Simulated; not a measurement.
# Monolayer BSbCl2 (chair type, a generated structure): what a tunnelling microscope would see

Aim: relax monolayer BSbCl2 (chair type, a generated structure), then simulate its STM images at several biases.

Program: an electronic-structure code. Level of theory: DFT PBE+D3(BJ), scalar-relativistic, plane waves, PAW. These are calculated values, not measurements.

## 1. The starting structure

It takes space group P3m1 (No. 156, trigonal). The conventional cell has a = 3.642 Å, b = 3.642 Å, c = 22.013 Å, α = 90.00°, β = 90.00°, γ = 120.00°. B (site symmetry 3m) is surrounded by 1 Cl at 1.86 Å and 3 Sb at 2.23 Å. Around Sb (site symmetry 3m) lie 3 B at 2.23 Å and 1 Cl at 2.41 Å. Around Cl (site symmetry 3m) lie 1 B at 1.86 Å. Cl (site symmetry 3m) is surrounded by 1 Sb at 2.41 Å.

Coordinates:

```xyz
4
Lattice="3.6416 0.0000 0.0000 -1.8208 3.1537 0.0000 0.0000 0.0000 22.0133" Properties=species:S:1:pos:R:3 pbc="T T T"
B     0.0000    2.1025   11.6533
Sb    1.8208    1.0512   10.9100
Cl    0.0000    2.1025   13.5133
Cl    1.8208    1.0512    8.5000
```

Free-standing sheet.

## 2. Relaxing the sheet and its cell in the plane

Input file input.yaml:

```yaml
crystal:
  lattice:
    - [3.64159, 0.0, 0.0]
    - [-1.820795, 3.15370945, 0.0]
    - [0.0, 0.0, 22.0133331555]
  atoms:
    - { symbol: B, position: [0.33333333, 0.66666667, 0.5293761334] }
    - { symbol: Sb, position: [0.66666667, 0.33333333, 0.4956087256] }
    - { symbol: Cl, position: [0.33333333, 0.66666667, 0.6138703785] }
    - { symbol: Cl, position: [0.66666667, 0.33333333, 0.3861296215] }
basis:
  ecutwfc: 420.0
  fft_grid_basis: typed
kpoints:
  mp_grid: { grid: [12, 12, 1] }
hamiltonian:
  xc: pbe
  dispersion: d3bj
  pseudopotentials: { kind: paw }
scf:
  occupations: { method: gaussian, width: 0.05 }
output:
  forces: true
  eigenvalues: true
  stress: true
efield:
  axis: 3
  dipole_correction: true
  ramp_width: 0.04
relax:
  adjacent_minimum: "off"
  f_tol: 0.02
  max_steps: 60
  cell: { fix: [c, alpha, beta], stress_tol: 0.05 }
```

Launch:

```
$ dft run input.yaml --threads 1 --pin off --max-ram 2211MiB --backend cpu --events-out ev --progress --plain --runs-dir out
```

Log:

```text
Warning: RAYON_NUM_THREADS=1 ignored (pool sized by the plan → 1); use --threads N
Engine: dft, aarch64-unknown-linux-gnu
Pseudopotentials: kind: paw
Pseudopotential: B, paw, valence charge 3, recommended cutoff 420 eV (normal), B.paw
Pseudopotential: Sb, paw, valence charge 15, recommended cutoff 420 eV (normal), Sb.paw
Pseudopotential: Cl, paw, valence charge 7, recommended cutoff 420 eV (normal), Cl.paw
Functional definition: PBE
  parameter kappa = 0.804
  parameter beta = 0.06672455060314922
  exchange = pbe_x(kappa = kappa, mu = beta*pi^2/3)
  correlation = pbe_c(beta = beta)
Crystal: 4 atoms, lattice volume = 252.812 Å³
Basis set: ecut = 420 eV, 4861 PW (Γ), exchange–correlation on 50×50×300 points (8 copies of the dense FFT grid, shifted against one another)
Bands: 20, of which v1, the nominal top of the filled ones, is band 16 counted from 1 (15 counted from 0)
Symmetry: 6 space group operations
Space group: P3m1 (ITA 156), of the structure as read, at distance tolerance 6.3e-5 Å
k-points: 19 of 144 (time reversal used)
Non-local potential: B, projectors of the file, l = 0: 2, l = 1: 2, l = 2: 1
Non-local potential: Sb, projectors of the file, l = 0: 2, l = 1: 2, l = 2: 2, l = 3: 2
Non-local potential: Cl, projectors of the file, l = 0: 2, l = 1: 2, l = 2: 2
PAW form: soft (Blöchl's): semilocal exchange-correlation on the pseudo side does not see the compensation charge
PAW one-centre angular grid: B, 110 points (default); XC on 64 Gauss nodes
PAW one-centre angular grid: Sb, 590 points (default); XC on 64 Gauss nodes
PAW one-centre angular grid: Cl, 110 points (default); XC on 64 Gauss nodes
Initial density: superposition of atomic densities (neutral atoms: chi_scale 0, normalization atom), corrected by the library's trained network
Initial wavefunctions: pseudopotential atomic-orbital guess
Functional: x = pbe(κ = 0.804, μ = 0.2195149727645171), c = pbe(β = 0.06672455060314922)
SCF iter   1: F=—  HF=-8801.367634 eV  |F-HF|=—  |Δ(HF+E_count)|=         —  Δρ=2.39e-3  dr2=1.31e-1  ethr=1.77e-3  p=0.059 e·Å  D=4.23e-2 V/Å  ΔV_dip=-0.93 eV  dr2_dipole=3.64e-2  V_vac-E_F(+/−)=4.92/5.85 eV  ⟨swp⟩=8.2  Hψ=2413  notcnv=0
efield: sawtooth ramp at fractional position 0.9800 (placed from the atoms, in the widest stretch of the axis that holds none; the zero of the levels goes with the place), width 0.0400; the density the first Hamiltonian is built on has a dipole p = 0.059 e·Å; the dipole correction subtracts the counter field D = 4.23e-2 V/Å, which shifts the + side's vacuum level by -0.93 eV against the − side's; the planar-averaged density in the ramp window peaks in size at 9.0e-6 e/Å³
preconditioner: auto → none  [insulator: Δε(μ)=1.141 eV  Ē_g=10.267 eV  σ=0.050 eV  W_gap=1.00  n_scr=12 (ndim 8)  ℏωp=11.0 eV  f_vac=0.629  D(μ)=0.00/eV (n_scr^D=0)  ε∞_Penn≈2.1]
SCF iter   2: F=—  HF=-8801.505701 eV  |F-HF|=—  |Δ(HF+E_count)|=   1.38e-1  Δρ=7.28e-3  dr2=9.69e-1  ethr=4.09e-4  p=-0.100 e·Å  D=-7.19e-2 V/Å  ΔV_dip=1.58 eV  dr2_dipole=3.29e-1  V_vac-E_F(+/−)=5.80/4.22 eV  ⟨swp⟩=4.6  Hψ=1083  notcnv=0  recentre
SCF iter   3: F=—  HF=-8801.347211 eV  |F-HF|=—  |Δ(HF+E_count)|=   1.58e-1  Δρ=1.06e-3  dr2=8.38e-3  ethr=4.09e-4  p=0.029 e·Å  D=2.09e-2 V/Å  ΔV_dip=-0.46 eV  dr2_dipole=1.49e-3  V_vac-E_F(+/−)=4.99/5.45 eV  ⟨swp⟩=4.3  Hψ=1112  notcnv=0
SCF iter   4: F=—  HF=-8801.346163 eV  |F-HF|=—  |Δ(HF+E_count)|=   1.05e-3  Δρ=3.78e-4  dr2=5.34e-4  ethr=2.62e-5  p=0.022 e·Å  D=1.54e-2 V/Å  ΔV_dip=-0.34 eV  dr2_dipole=2.75e-6  V_vac-E_F(+/−)=4.96/5.30 eV  ⟨swp⟩=2.9  Hψ=677  notcnv=0
SCF iter   5: F=—  HF=-8801.346315 eV  |F-HF|=—  |Δ(HF+E_count)|=   1.52e-4  Δρ=1.40e-4  dr2=7.14e-5  ethr=1.67e-6  p=0.022 e·Å  D=1.59e-2 V/Å  ΔV_dip=-0.35 eV  dr2_dipole=2.57e-6  V_vac-E_F(+/−)=4.90/5.25 eV  ⟨swp⟩=2.1  Hψ=536  notcnv=0
SCF iter   6: F=—  HF=-8801.346364 eV  |F-HF|=—  |Δ(HF+E_count)|=   4.89e-5  Δρ=8.13e-5  dr2=1.55e-5  ethr=2.23e-7  p=0.023 e·Å  D=1.63e-2 V/Å  ΔV_dip=-0.36 eV  dr2_dipole=1.40e-7  V_vac-E_F(+/−)=4.90/5.25 eV  ⟨swp⟩=2.6  Hψ=620  notcnv=0
SCF iter   7: F=—  HF=-8801.346380 eV  |F-HF|=—  |Δ(HF+E_count)|=   1.59e-5  Δρ=2.65e-5  dr2=2.29e-6  ethr=4.85e-8  p=0.023 e·Å  D=1.65e-2 V/Å  ΔV_dip=-0.36 eV  dr2_dipole=7.87e-8  V_vac-E_F(+/−)=4.89/5.25 eV  ⟨swp⟩=3.0  Hψ=684  notcnv=0
SCF iter   8: F=—  HF=-8801.346383 eV  |F-HF|=—  |Δ(HF+E_count)|=   3.25e-6  Δρ=9.84e-6  dr2=2.27e-7  ethr=7.16e-9  p=0.023 e·Å  D=1.65e-2 V/Å  ΔV_dip=-0.36 eV  dr2_dipole=7.31e-9  V_vac-E_F(+/−)=4.89/5.25 eV  ⟨swp⟩=2.3  Hψ=585  notcnv=0
iter 9 did not close the SCF: its close was put off until two iterations running show no level that it waits for move by more than its bar (scf_convergence_deferred on its scf_iter line)
SCF iter   9: F=-8801.346384 eV  HF=-8801.346384 eV  |F-HF|=9.91e-9  |Δ(HF+E_count)|=   2.69e-7  Δρ=2.39e-6  dr2=2.34e-8  ethr=3.13e-10  p=0.023 e·Å  D=1.64e-2 V/Å  ΔV_dip=-0.36 eV  dr2_dipole=5.39e-10  V_vac-E_F(+/−)=4.89/5.25 eV  ⟨swp⟩=8.3  Hψ=2047  notcnv=0
iter 10 did not close the SCF: its close was put off until two iterations running show no level that it waits for move by more than its bar (scf_convergence_deferred on its scf_iter line)
SCF iter  10: F=-8801.346384 eV  HF=-8801.346384 eV  |F-HF|=7.14e-9  |Δ(HF+E_count)|=   1.59e-8  Δρ=6.65e-7  dr2=8.85e-10  ethr=7.32e-11  p=0.023 e·Å  D=1.64e-2 V/Å  ΔV_dip=-0.36 eV  dr2_dipole=2.38e-11  V_vac-E_F(+/−)=4.89/5.25 eV  ⟨swp⟩=2.5  Hψ=1333  notcnv=0
SCF iter  11: F=-8801.346384 eV  HF=-8801.346384 eV  |F-HF|=1.80e-9  |Δ(HF+E_count)|=   5.69e-9  Δρ=1.78e-7  dr2=9.70e-11  ethr=2.77e-12  p=0.023 e·Å  D=1.64e-2 V/Å  ΔV_dip=-0.36 eV  dr2_dipole=6.88e-12  V_vac-E_F(+/−)=4.89/5.25 eV  ⟨swp⟩=1.0  Hψ=1029  notcnv=0
SCF 1 converged in 11 iterations: F = -8801.346384 eV  dr2 = 9.70e-11
relax step   1: F+E_penalty+E_count = -8801.34638360 eV  Δ(F+E_penalty+E_count) = +0.000e0 eV  max|allowed force component| = 9.762e-1 eV/Å  Δτ_max = 0.0000 Å  P = +0.360 GPa  Ω = 252.812 Å³  fix = [c, alpha, beta]  reactions: c -2.550 GPa  (11 SCF iters, dr2 threshold 1.00e-7 eV, accepted)
[... 16 lines left out ...]
relax step   2: F+E_penalty+E_count = -8801.40070472 eV  Δ(F+E_penalty+E_count) = -5.432e-2 eV  max|allowed force component| = 8.018e-1 eV/Å  Δτ_max = 0.1901 Å  P = +0.697 GPa  Ω = 277.704 Å³  energy of the carried Pulay correction = -2.311e-3 eV  fix = [c, alpha, beta]  reactions: c +1.984 GPa  (8 SCF iters, dr2 threshold 4.00e-7 eV, accepted)
[... 13 lines left out ...]
relax step   3: F+E_penalty+E_count = -8801.50705777 eV  Δ(F+E_penalty+E_count) = -1.064e-1 eV  max|allowed force component| = 4.243e-1 eV/Å  Δτ_max = 0.1143 Å  P = -0.378 GPa  Ω = 277.526 Å³  energy of the carried Pulay correction = -2.295e-3 eV  fix = [c, alpha, beta]  reactions: c -0.640 GPa  (7 SCF iters, dr2 threshold 4.00e-7 eV, accepted)
[... 13 lines left out ...]
relax step   4: F+E_penalty+E_count = -8801.51289701 eV  Δ(F+E_penalty+E_count) = -5.839e-3 eV  max|allowed force component| = 2.512e-1 eV/Å  Δτ_max = 0.0125 Å  P = -0.145 GPa  Ω = 275.193 Å³  energy of the carried Pulay correction = -2.087e-3 eV  fix = [c, alpha, beta]  reactions: c -0.307 GPa  (7 SCF iters, dr2 threshold 4.00e-7 eV, accepted)
[... 12 lines left out ...]
relax step   5: F+E_penalty+E_count = -8801.51451564 eV  Δ(F+E_penalty+E_count) = -1.619e-3 eV  max|allowed force component| = 1.617e-1 eV/Å  Δτ_max = 0.0044 Å  P = -0.032 GPa  Ω = 273.967 Å³  energy of the carried Pulay correction = -1.978e-3 eV  fix = [c, alpha, beta]  reactions: c -0.143 GPa  (6 SCF iters, dr2 threshold 4.00e-7 eV, accepted)
[... 11 lines left out ...]
relax step   6: F+E_penalty+E_count = -8801.51526129 eV  Δ(F+E_penalty+E_count) = -7.456e-4 eV  max|allowed force component| = 9.269e-3 eV/Å  Δτ_max = 0.0060 Å  P = -0.001 GPa  Ω = 274.111 Å³  energy of the carried Pulay correction = -1.991e-3 eV  fix = [c, alpha, beta]  reactions: c -0.018 GPa  (6 SCF iters, dr2 threshold 4.00e-7 eV, accepted)
[... 15 lines left out ...]
relax step   7: F+E_penalty+E_count = -8801.51778280 eV  Δ(F+E_penalty+E_count) = -2.522e-3 eV  max|allowed force component| = 9.629e-3 eV/Å  Δτ_max = 0.0000 Å  P = +0.005 GPa  Ω = 274.111 Å³  fix = [c, alpha, beta]  reactions: c -0.016 GPa  stress off target by 1.58e-2 GPa on what of the cell is left free  SCF on the basis re-selected at this cell (its energy is not comparable with the rows above)  (8 SCF iters)
basis re-selected at this cell: Δ(F+E_penalty+E_count) = -2.522e-3 eV, ΔP = +0.006 GPa vs the last step (what re-selecting the basis moved, of the pressure what is left beyond the Pulay correction that the steps carried, after the strain that the cell walked since its last selection, with what the two solves' SCF thresholds leave and, on support functions, any second-order correction that the steps lacked; it is no measure of the basis error at this ecutwfc). The dense FFT grid was sized anew with the basis: this SCF ran on 27×27×150 points, the steps before it on 25×25×150, so part of this shift can come from that change (see relax.cell in the input reference). This SCF's stress stands 1.58e-2 GPa from its target on what of the cell is left free (relax.cell.stress_tol is 5.00e-2 GPa) and its largest allowed force component is 9.63e-3 eV/Å (relax.f_tol is 2.00e-2 eV/Å): within both
SCF converged after 8 iterations
Free energy (F): -8801.517783 eV
Harris-Foulkes:  -8801.517783 eV  (|F-HF|=1.31e-9)
Internal energy: -8801.517783 eV  (E = F + TS)
E sigma→0 (E₀):  -8801.517783 eV
Fermi energy:    -1.379258 eV
Dipole field:    D = 0.016862 V/Å  (p = 0.025542 e·Å, saw-weighted, corrected)
Work function:   Φ+ = 4.8580 eV   Φ− = 5.2291 eV
Levels:          The Fermi level and band energies are counted from a zero that moves with the ramp; work functions are not
--- Per-component energies (eV) ---
  E_band       = -498.629142
  E_kinetic    = 574.948019
  E_local      = -17085.763710  (includes V_loc(G=0)·N_el)
  E_nonlocal   = 433.280285
  E_hartree    = 8224.794750
  E_xc         = -382.892177
  E_vxc        = -375.899277  (∫ρ·V_xc dr)
  E_paw        = -5974.723400  (= ΣΔE_a)
  E_vpaw       = -494.771549  (= ΣTr[D̂ρ^β])
  E_aug_tail   = 0.000177  (compensation charges beyond the density's cutoff)
  E_efield     = 0.000215  (sawtooth field / dipole correction)
  E_vefield    = -0.012548  (∫n·V_field dr)
  E_ewald      = 5409.576550
  E_disp       = -0.738491  (pairwise vdW)
  E_smearing   = -0.000000  (= −TS)
  E_closure    = -0.000000  (closes the sum)
  Σ components = -8801.517783   (vs F -8801.517783, Δ=0.00e0)
--- Forces (eV/Å), atoms counted from 1 ---
  atom   1  B      0.00000000     0.00000000     0.00962895
  atom   2  Sb    -0.00000000    -0.00000000    -0.00621995
  atom   3  Cl    -0.00000000    -0.00000000    -0.00813513
  atom   4  Cl     0.00000000     0.00000000     0.00472648
  max |Σ_I F_I| component: 3.56e-7 eV/Å
--- Stress (GPa, compression-positive) ---
        0.015760       0.000000      -0.000000
        0.000000       0.015760       0.000000
       -0.000000       0.000000      -0.016461
  P = ⅓ Tr σ = 0.0050 GPa (0.050 kbar)
--- Band table (eV; the first three rows and the last of 19) ---
  k-point 0: bands = ["-31.4336", "-31.3335", "-31.3335", "-31.2033", "-31.2033", "-18.1916", "-17.4729", "-13.3859", "-8.4068", "-6.0805", "-5.0949", "-5.0949", "-4.1304", "-4.1304", "-2.0277", "-2.0277", "-0.7321", "0.3669", "1.9312", "1.9312"]
  k-point 1: bands = ["-31.4328", "-31.3341", "-31.3337", "-31.2033", "-31.2016", "-18.1694", "-17.4553", "-13.3218", "-8.3940", "-6.1188", "-5.2837", "-5.1539", "-4.2628", "-4.1560", "-2.5518", "-2.1518", "-0.4256", "0.5786", "1.8833", "2.1995"]
  k-point 2: bands = ["-31.4304", "-31.3358", "-31.3341", "-31.2033", "-31.1972", "-18.1081", "-17.4068", "-13.1308", "-8.3778", "-6.2955", "-5.7270", "-5.3125", "-4.5734", "-4.2245", "-3.3801", "-2.4278", "-0.0690", "0.6917", "2.2117", "2.8688"]
  k-point 18: bands = ["-31.4190", "-31.3403", "-31.3394", "-31.1930", "-31.1861", "-17.8037", "-17.1605", "-11.3592", "-9.6653", "-7.4016", "-6.8039", "-6.5756", "-5.3452", "-4.8441", "-4.7948", "-4.2333", "0.8560", "2.9136", "3.0529", "3.3236"]
--- Relaxed structure (6 steps of the walk, 6 accepted, 1 SCFs on fresh bases) ---
  F+E_penalty+E_count = -8801.51778280 eV   max|allowed force component| = 9.629e-3 eV/Å   (the final SCF, on the basis selected at the relaxed cell)
  cell:  # Å, volume = 274.1108 Å³
    - [3.791882628253783, 0.0, 2.9025186469264054e-80]
    - [-1.8959413141268915, 3.283866684236681, -4.600575764123871e-81]
    - [1.754566273702903e-79, 6.918726860384756e-80, 22.0133331555]
  atoms:
    - { symbol: B, position: [0.3333333333333334, 0.6666666666666667, 0.5277565419742504] }
    - { symbol: Sb, position: [0.6666666666666667, 0.33333333333333337, 0.49638722574604555] }
    - { symbol: Cl, position: [0.3333333333333334, 0.6666666666666667, 0.610725045568298] }
    - { symbol: Cl, position: [0.6666666666666667, 0.33333333333333337, 0.39011604571140646] }
```

Wall time 2.5 min (1 thread of Arm Neoverse N1, shared host); peak memory 0.46 GiB.

The steps of the relaxation:

```
step  E - E(step 1) (eV/cell)  largest force component (eV/Å)
   1                   0.0000                          0.9762
   2                  -0.0543                          0.8017
   3                  -0.1607                          0.4243
   4                  -0.1665                          0.2512
   5                  -0.1681                          0.1617
   6                  -0.1689                          0.0093
   7                  -0.1714                          0.0096
```

Step 1 is the start. Step 7 repeats the geometry before it on a plane-wave basis chosen anew for that cell, so its energy need not be comparable with the rows above.

|  | before | after | change |
| --- | --- | --- | --- |
| a (Å) | 3.642 | 3.792 | +4.1 % |
| b (Å) | 3.642 | 3.792 | +4.1 % |
| γ (°) | 120.00 | 120.00 | -0.0 % |
| thickness between outer atoms (Å) | 5.013 | 4.856 | -3.1 % |

A dipole layer in the vacuum cancels the field that periodic copies would set up if the slab's two faces differ.

This gives gap on the mesh 1.30 eV; dipole along +c 0.026 e·Å per cell.

## 3. The cell for the images

Clean surface before relaxation. Its planes from the bottom up:

| plane | atoms per cell | height over the lowest (Å) |
| --- | --- | --- |
| 1 | Cl | 0.00 |
| 2 | Sb | 2.34 |
| 3 | B | 3.03 |
| 4 | Cl | 4.86 |

[end of part 1 of 2]
